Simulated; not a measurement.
# YbTl3 (Pm-3m): the equilibrium volume, part 3 of 3

At what volume is YbTl3 (Pm-3m) free of pressure? The start comes from a prototype table, not from a measured structure.

DFT r²SCAN, scalar-relativistic, plane waves, PAW. Earlier steps stand in the parts before.

## (4) Full relaxation once more, on the mesh of the new cell

Input file input.yaml:

```yaml
crystal:
  lattice:
    - [4.7625113834, 0.0, 0.0]
    - [0.0, 4.7625113834, 0.0]
    - [0.0, 0.0, 4.7625113834]
  atoms:
    - { symbol: Yb, position: [0.0, 0.0, 0.0] }
    - { symbol: Tl, position: [0.0, 0.5, 0.5] }
    - { symbol: Tl, position: [0.5, 0.5, 0.0] }
    - { symbol: Tl, position: [0.5, 0.0, 0.5] }
basis:
  ecutwfc: 500
kpoints:
  mp_grid: { grid: [6, 6, 6] }
hamiltonian:
  xc: r2scan
scf:
  occupations: { method: gaussian, width: 0.05 }
output:
  forces: true
  stress: true
  eigenvalues: true
relax:
  adjacent_minimum: "off"
  f_tol: 0.005
  max_steps: 80
  cell: { stress_tol: 0.05 }
```

Run with:

```console
> dft run input.yaml --threads 8 --pin off --max-ram 14336MiB --backend cpu --events-out ev --progress --plain --runs-dir out
```

What it wrote, cut to the lines that bear on the results:

```text
Warning: RAYON_NUM_THREADS=8 ignored (pool sized by the plan → 8); use --threads N
[...]
Pseudopotentials: kind: paw
Pseudopotential: Yb, paw, valence charge 24, recommended cutoff 500 eV (meta_gga), Yb.paw
Pseudopotential: Tl, paw, valence charge 13, recommended cutoff 500 eV (meta_gga), Tl.paw
Functional definition: r2SCAN
[...]
Crystal: 4 atoms, lattice volume = 108.021 Å³
[...]
  F+E_penalty+E_count = -48182.75923980 eV   max|allowed force component| = 2.390e-28 eV/Å   (the final SCF, on the basis selected at the relaxed cell)
  cell:  # Å, volume = 108.0210 Å³
    - [4.7625113834, 0.0, 0.0]
    - [0.0, 4.7625113834, 0.0]
    - [0.0, 0.0, 4.7625113834]
  atoms:
    - { symbol: Yb, position: [0.0, 0.0, 0.0] }
    - { symbol: Tl, position: [0.0, 0.49999999999999994, 0.49999999999999994] }
    - { symbol: Tl, position: [0.49999999999999994, 0.49999999999999994, 0.0] }
    - { symbol: Tl, position: [0.49999999999999994, 0.0, 0.49999999999999994] }
```

Wall time 6 s (8 threads of Arm Neoverse V1, shared host); peak memory 0.8 GiB.

How the relaxation went:

```csv
step,energy from step 1 (meV/atom),largest force component (eV/Å),pressure (GPa),volume (Å³/atom)
1,0.0,0.000,0.02,27.005
2,0.0,0.000,0.02,27.005
```

Step 1 is the start. Step 2 repeats the geometry before it on a plane-wave basis chosen anew for the final cell, which leaves the energy as it was.

Result: volume 27.005 Å³/atom, pressure 0.02 GPa, metallic.

## (5) Pressure against volume so far

```csv
step,level,mesh,relaxed,volume (Å³/atom),pressure (GPa)
2,r²SCAN,4×4×4,nothing,24.786,4.54
3,r²SCAN,8×8×8,all,27.005,0.01
4,r²SCAN,6×6×6,all,27.005,0.02
```

How the cell compares, before and after:

| cell as typed | before | after | change |
| --- | --- | --- | --- |
| a (Å) | 4.628 | 4.763 | +2.9 % |
| b (Å) | 4.628 | 4.763 | +2.9 % |
| c (Å) | 4.628 | 4.763 | +2.9 % |
| volume (Å³/atom) | 24.786 | 27.005 | +9.0 % |
| shortest distance (Å) | 3.273 | 3.368 | +2.9 % |
| space group | Pm-3m | Pm-3m | same |

## (6) Outcome

This closing draws on all 3 parts. Changes of volume or cell count from the first structure of part 1.

```
         quantity                                                                      value
           volume                                                             27.005 Å³/atom
         pressure                                                                   0.02 GPa
conventional cell  a = 4.763 Å, b = 4.763 Å, c = 4.763 Å, α = 90.00°, β = 90.00°, γ = 90.00°
  gap on the mesh                                                               none (metal)
```

In words: From the first run shown, the volume went from 24.79 to 27.01 Å³/atom (+9.0 %) in 3 runs, where the pressure is zero within 0.02 GPa. Spin–orbit coupling is left out, though the cell holds Tl; in elements this heavy it can shift levels and gaps by tenths of an eV. Spin polarisation wasn't allowed in this run. No U acts on the 4f shell, so its levels can lie too near the Fermi level.
